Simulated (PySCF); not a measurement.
**C4H10O3Si: a tour of settings**

Aim: see how C4H10O3Si (`COC[SiH2]OC(C)=O`) answers to the choice of functional, basis, grid and SCF options, and what happens with inputs that are wrong on purpose.

Programs: PySCF 2.14.0, with density-fitted response routines of our own. Each step states its level of theory. These are calculated values for one molecule, in the gas phase or a continuum, unless marked as measured. Atoms count from 0, in the outputs and in this text.

## 1. Starting geometry

18 atoms, charge 0, multiplicity 1; geometry from: GFN2-xTB.

Bonds of the start (Å): C0–O1 1.40, O1–C2 1.41, C2–Si3 1.90, Si3–O4 1.66, O4–C5 1.33, C5–C6 1.50, C5–O7 1.20, C0–H8 1.10, C0–H9 1.10, C0–H10 1.09, C2–H11 1.10, C2–H12 1.10, Si3–H13 1.46, Si3–H14 1.46, C6–H15 1.09, C6–H16 1.09, C6–H17 1.09.

## 2. TDDFT and polarisability: PBE0/def2-SVPD

Job settings and geometry (Å):

```
{"job": {"kind": "uv", "xc": "PBE0", "basis": "def2-SVPD", "nstates": 12, "ntriplets": 2, "tda": true}, "charge": 0, "multiplicity": 1}
C     -3.034652     0.960007     0.426085
O     -1.910965     0.134724     0.273664
C     -1.562214    -0.090322    -1.077245
Si    -0.039698    -1.228324    -1.041176
O      1.171049    -0.187776    -0.595715
C      2.417801    -0.597123    -0.369528
C      3.319969     0.526862     0.053711
O      2.750425    -1.742211    -0.503781
H     -2.864003     1.951100    -0.014637
H     -3.919610     0.515342    -0.048090
H     -3.209190     1.063717     1.495403
H     -2.393873    -0.575499    -1.604318
H     -1.375211     0.866094    -1.584372
H     -0.203853    -2.265831    -0.033840
H      0.262139    -1.746277    -2.375460
H      2.900389     1.010896     0.932680
H      3.369198     1.264075    -0.744869
H      4.313540     0.146864     0.270313
```

Level: TDA PBE0/def2-SVPD, vertical, gas phase, core orbitals frozen in the response.

Command:

```bash
OMP_NUM_THREADS=1 python probes_run.py task.json out
```

This one command runs all jobs of the session in turn.

Standard output:

```text
coarse grid: 15432 points
cycle   1  E = -672.4409143862  dE =  1.041e+00  |g| = 9.935e-01  |ddm| = 5.780e+00
cycle   2  E = -672.0958818949  dE =  3.450e-01  |g| = 1.681e+00  |ddm| = 3.958e+00
cycle   3  E = -672.6225052660  dE = -5.266e-01  |g| = 2.354e-01  |ddm| = 2.832e+00
cycle   4  E = -672.6318929377  dE = -9.388e-03  |g| = 9.568e-02  |ddm| = 3.297e-01
cycle   5  E = -672.6334842005  dE = -1.591e-03  |g| = 2.328e-02  |ddm| = 1.274e-01
cycle   6  E = -672.6336016632  dE = -1.175e-04  |g| = 4.774e-03  |ddm| = 3.711e-02
cycle   7  E = -672.6336056754  dE = -4.012e-06  |g| = 1.590e-03  |ddm| = 7.813e-03
final grid: 144104 points
cycle   8  E = -672.7404486907  dE = -1.958e-05  |g| = 1.457e-02  |ddm| = 1.002e-01
cycle   9  E = -672.7403908236  dE =  5.787e-05  |g| = 2.293e-02  |ddm| = 3.663e-02
cycle  10  E = -672.7404879079  dE = -9.708e-05  |g| = 2.453e-03  |ddm| = 2.417e-02
cycle  11  E = -672.7404890939  dE = -1.186e-06  |g| = 4.567e-04  |ddm| = 3.114e-03
cycle  12  E = -672.7404891338  dE = -3.993e-08  |g| = 1.282e-04  |ddm| = 6.868e-04
cycle  13  E = -672.7404891373  dE = -3.473e-09  |g| = 3.065e-05  |ddm| = 2.023e-04
cycle  14  E = -672.7404891375  dE = -2.194e-10  |g| = 9.476e-06  |ddm| = 5.678e-05
converged SCF energy = -672.7404891375

Static polarisability (au): isotropic 86.030, principal 72.169 84.357 101.564

Singlet excitations
state   eV       nm        f      main configurations
  1   5.8909    210.5   0.00127   H-1->L 0.97
  2   6.9459    178.5   0.00514   H->L 0.71, H->L+2 0.18
  3   7.0390    176.1   0.02848   H->L+2 0.74, H->L 0.22
  4   7.1768    172.8   0.00619   H->L+1 0.89
  5   7.4393    166.7   0.03066   H-1->L+1 0.95
  6   7.6631    161.8   0.00012   H->L+3 0.57, H->L+5 0.16, H->L+4 0.14
  7   7.7132    160.7   0.00210   H-2->L 0.92
  8   7.8384    158.2   0.02023   H-1->L+2 0.68, H-3->L 0.09
  9   7.8801    157.3   0.00464   H->L+5 0.49, H->L+3 0.23, H-2->L+1 0.09
 10   7.8957    157.0   0.03311   H-2->L+1 0.60, H-2->L+2 0.13, H->L+5 0.10
 11   8.1164    152.8   0.02014   H-2->L+2 0.73, H-2->L+1 0.14
 12   8.1581    152.0   0.00941   H->L+4 0.69, H->L+6 0.11

Triplet excitations (Tamm-Dancoff, eV): 5.3143 6.2539
```

It took 53 s on 1 thread of Arm Neoverse V1, shared host; peak memory 1 GiB.

The orbitals next to the gap, with their largest atomic shares:

```
orbital     eV                       atoms
 HOMO−3  -9.12  O4 32 %, O7 20 %, Si3 17 %
 HOMO−2  -8.69  C2 27 %, O1 26 %, Si3 17 %
 HOMO−1  -8.15    O7 67 %, O4 11 %, C6 8 %
   HOMO  -7.71   O1 60 %, C0 10 %, C2 10 %
   LUMO   0.06   C5 37 %, O7 29 %, O4 12 %
 LUMO+1   0.47  Si3 25 %, C5 12 %, C6 11 %
 LUMO+2   0.56  Si3 22 %, C0 14 %, C2 14 %
```

With each of the 12 states as a Gaussian band of 0.4 eV half-width at 1/e, the curve within the window shown has maxima at 210 nm (ε 52), 158 nm (ε 3,600) L/(mol cm). Beyond the last state computed it falls off for lack of states. The curve at chosen wavelengths:

(nm, ε (L/mol/cm)): (147, 898), (150, 1854), (154, 3147), (157, 3596), (161, 3394), (164, 3016), (168, 2651), (171, 2489), (175, 2223), (178, 1889), (182, 1304), (185, 869), (189, 427), (192, 226), (196, 93), (199, 56), (203, 46), (206, 49), (210, 52), (213, 51), (217, 43), (220, 35), (224, 24), (227, 17), (231, 10), (234, 6)

Leading natural transition orbitals of singlet state 10: the hole lies on C2 28 %; O1 19 %; Si3 13 %; the particle on H13, H14 about 21 % each; Si3 17 %; H11 12 %.

Leading natural transition orbitals of singlet state 1: the hole lies on O7 75 %; O4 10 %; the particle on C5 48 %; O7 28 %; O4 9 %.

Ground-state properties from the same run:

```
           property  computed
  dipole moment (D)      3.15
polarisability (Å³)     12.75
 HOMO–LUMO gap (eV)      7.77
      −ε(HOMO) (eV)      7.71
```

The fields below are evaluated on a grid from the run's orbitals.

Frontier orbitals at PBE0/def2-SVPD, with the share of their density that lies nearest to each atom:

```
orbital  energy (eV)                            lies on
   HOMO        -7.71  O1 63 %; 4 H atoms about 7 % each
   LUMO         0.06           C5 44 %; O7 26 %; O4 8 %
```

ELF in a plane through or near 8 of the atoms.

Ten even steps from ' ' (0.00) to '@' (1.00):
```
                                                        
                                                        
                                                        
                                                        
              ==##++                                    
            ..%%@@@@++                ....              
      ..++==--@@@@@@++              ..++**::            
      %%@@@@%%--%%**    ..    ::++::::++----..          
      @@@@@@@@::++--  ++**..  ::####**..--##%%++..      
      **@@@@####@@++++%%%%--  ..++##**++##@@@@@@==      
              --::--%%++##==::++==%%**..--@@@@@@::      
          ..--**%%++--##**::..@@##====    ::**::        
          --**####==  --  **####%%**##++                
          ::==**##++  ..::....::----####::              
            ..::--..  ++%%%%++..    ..::                
                      ++%%%%++                          
                      ::++++::                          
                                                        
                                                        
                                                        
```
The map spans 13.7 Å across and 10.3 Å up, centred on the molecule. Atoms in the plane (x, y in Å): C0 (3.1, 0.9), Si3 (-0.1, -1.4), O4 (-1.2, -0.2), C5 (-2.5, -0.3), C6 (-3.2, 1.0), H9 (4.0, 0.2), H15 (-2.8, 1.8), H17 (-4.3, 0.9).

log10 of the density (e/Å³) in the same plane.

Ten even steps from '0' (-4.0) to '9' (1.8):
```
0000000000000000000000000000
0000000000000000000000000000
0000000000000000000000000000
0000001221100000001111000000
0000123343210000012332210000
0001234554321001123443310000
0013455675422112344665421000
0024566776443324456776532100
0124577876555434566796543100
0013466676677545677667643100
0012345678787656676556543100
0001245676666766666544432000
0001245776556986665433221000
0001234565456765555432100000
0000123444455654433321000000
0000012233345543322210000000
0000000111233332210000000000
0000000000122221100000000000
0000000000011110000000000000
0000000000000000000000000000
```
The map spans 13.7 Å across and 10.3 Å up, centred on the molecule. Atoms in the plane (x, y in Å): C0 (3.1, 0.9), Si3 (-0.1, -1.4), O4 (-1.2, -0.2), C5 (-2.5, -0.3), C6 (-3.2, 1.0), H9 (4.0, 0.2), H15 (-2.8, 1.8), H17 (-4.3, 0.9).

On the surface of density 0.002 e/bohr³ the electrostatic potential runs from -1.64 V near O7 to 1.10 V near H13.

## 3. Shielding tensors: KT2/IGLO-II in cyclohexane

The job, as its differences from that of step 2:

```diff
@@ -1,2 +1,2 @@
-{"job": {"kind": "uv", "xc": "PBE0", "basis": "def2-SVPD", "nstates": 12, "ntriplets": 2, "tda": true}, "charge": 0, "multiplicity": 1}
+{"job": {"kind": "nmr", "xc": "KT2", "basis": "IGLO-II", "solvent": "cyclohexane", "pop": false, "scf": {"guess": "vsap"}}, "charge": 0, "multiplicity": 1}
 C     -3.034652     0.960007     0.426085
```

With the program's defaults for keys left out, this is: GIAO KT2/IGLO-II NMR shielding, non-relativistic, IEF-PCM cyclohexane.

Standard output:

```text
final grid: 144104 points
cycle   1  E = -673.0771093260  dE =  7.367e+00  |g| = 5.315e+00  |ddm| = 2.072e+01
cycle   2  E = -647.9676306428  dE =  2.511e+01  |g| = 1.121e+01  |ddm| = 2.199e+01
cycle   3  E = -677.6426808473  dE = -2.968e+01  |g| = 4.093e+00  |ddm| = 6.993e+00
cycle   4  E = -668.7592998538  dE =  8.883e+00  |g| = 4.473e+00  |ddm| = 9.206e+00
cycle   5  E = -681.8840991773  dE = -1.312e+01  |g| = 1.231e+00  |ddm| = 9.361e+00
cycle   6  E = -682.1772549135  dE = -2.932e-01  |g| = 7.547e-01  |ddm| = 1.016e+00
cycle   7  E = -682.2429076882  dE = -6.565e-02  |g| = 5.104e-01  |ddm| = 5.819e-01
cycle   8  E = -682.2883944594  dE = -4.549e-02  |g| = 2.466e-01  |ddm| = 3.791e-01
cycle   9  E = -682.2982149721  dE = -9.821e-03  |g| = 1.150e-01  |ddm| = 2.416e-01
cycle  10  E = -682.3004564456  dE = -2.241e-03  |g| = 3.966e-02  |ddm| = 9.351e-02
cycle  11  E = -682.3007434708  dE = -2.870e-04  |g| = 1.870e-02  |ddm| = 3.667e-02
cycle  12  E = -682.3008084084  dE = -6.494e-05  |g| = 4.425e-03  |ddm| = 1.350e-02
cycle  13  E = -682.3008122357  dE = -3.827e-06  |g| = 1.153e-03  |ddm| = 3.219e-03
cycle  14  E = -682.3008125028  dE = -2.671e-07  |g| = 3.031e-04  |ddm| = 9.856e-04
cycle  15  E = -682.3008125207  dE = -1.795e-08  |g| = 4.575e-05  |ddm| = 2.149e-04
cycle  16  E = -682.3008125209  dE = -1.551e-10  |g| = 3.997e-05  |ddm| = 5.886e-05
cycle  17  E = -682.3008125212  dE = -3.433e-10  |g| = 4.159e-06  |ddm| = 2.611e-05
converged SCF energy = -682.3008125212

GIAO shielding tensors (ppm)
atom      isotropic    diamagn.    paramagn.     s11        s22        s33       span
  0 C      125.301     244.039    -118.738     93.208     93.310    189.385     96.177
  1 O      318.489     402.330     -83.842    300.517    318.401    336.547     36.030
  2 C      123.365     249.301    -125.935     90.776     99.785    179.535     88.759
  3 Si     388.539     889.479    -500.941    344.283    394.242    427.091     82.808
  4 O      138.818     403.111    -264.294     13.201    178.315    224.937    211.736
  5 C       27.160     248.320    -221.159    -58.160     61.287     78.354    136.514
  6 C      169.737     249.071     -79.334    147.147    161.567    200.497     53.350
  7 O      -82.622     405.908    -488.530   -306.914   -180.082    239.130    546.044
  8 H       28.650      29.564      -0.914     24.846     26.986     34.118      9.271
  9 H       28.684      28.706      -0.022     24.886     26.888     34.277      9.392
 10 H       28.062      29.779      -1.717     24.462     25.411     34.312      9.850
 11 H       28.684      30.759      -2.075     25.854     27.228     32.969      7.115
 12 H       28.367      31.930      -3.563     25.818     27.275     32.008      6.191
 13 H       26.563      31.551      -4.988     23.324     25.664     30.701      7.377
 14 H       26.571      30.370      -3.799     23.169     25.470     31.073      7.904
 15 H       29.903      30.157      -0.255     26.225     29.664     33.819      7.594
 16 H       29.919      28.759       1.160     26.497     29.251     34.009      7.512
 17 H       30.404      27.971       2.432     26.398     28.859     35.954      9.555
```

It took 35 s on 1 thread of Arm Neoverse V1, shared host; peak memory 1 GiB.

No reference compound was run at this level, so shieldings alone are listed. Atoms listed in one row are averaged.

```
        atoms                                  environment  σ (ppm)
           C5                              carbonyl carbon     27.2
           C2                   sp3 CH2 bonded to O and Si    123.4
           C0                    methyl carbon bonded to O    125.3
           C6                methyl carbon α to a carbonyl    169.7
     H13, H14         hydrogen on a silicon bonded to C, O    26.57
  H8, H9, H10      hydrogen on a methyl carbon bonded to O    28.47
     H11, H12    hydrogen on an sp3 CH2 bonded to O and Si    28.53
H15, H16, H17  hydrogen on a methyl carbon α to a carbonyl    30.08
           O7                              carbonyl oxygen    -82.6
           O4                       oxygen bonded to C, Si    138.8
           O1                                 ether oxygen    318.5
          Si3                  silicon bonded to C, O, 2 H    388.5
```

(Part 1 of 3 ends here.)
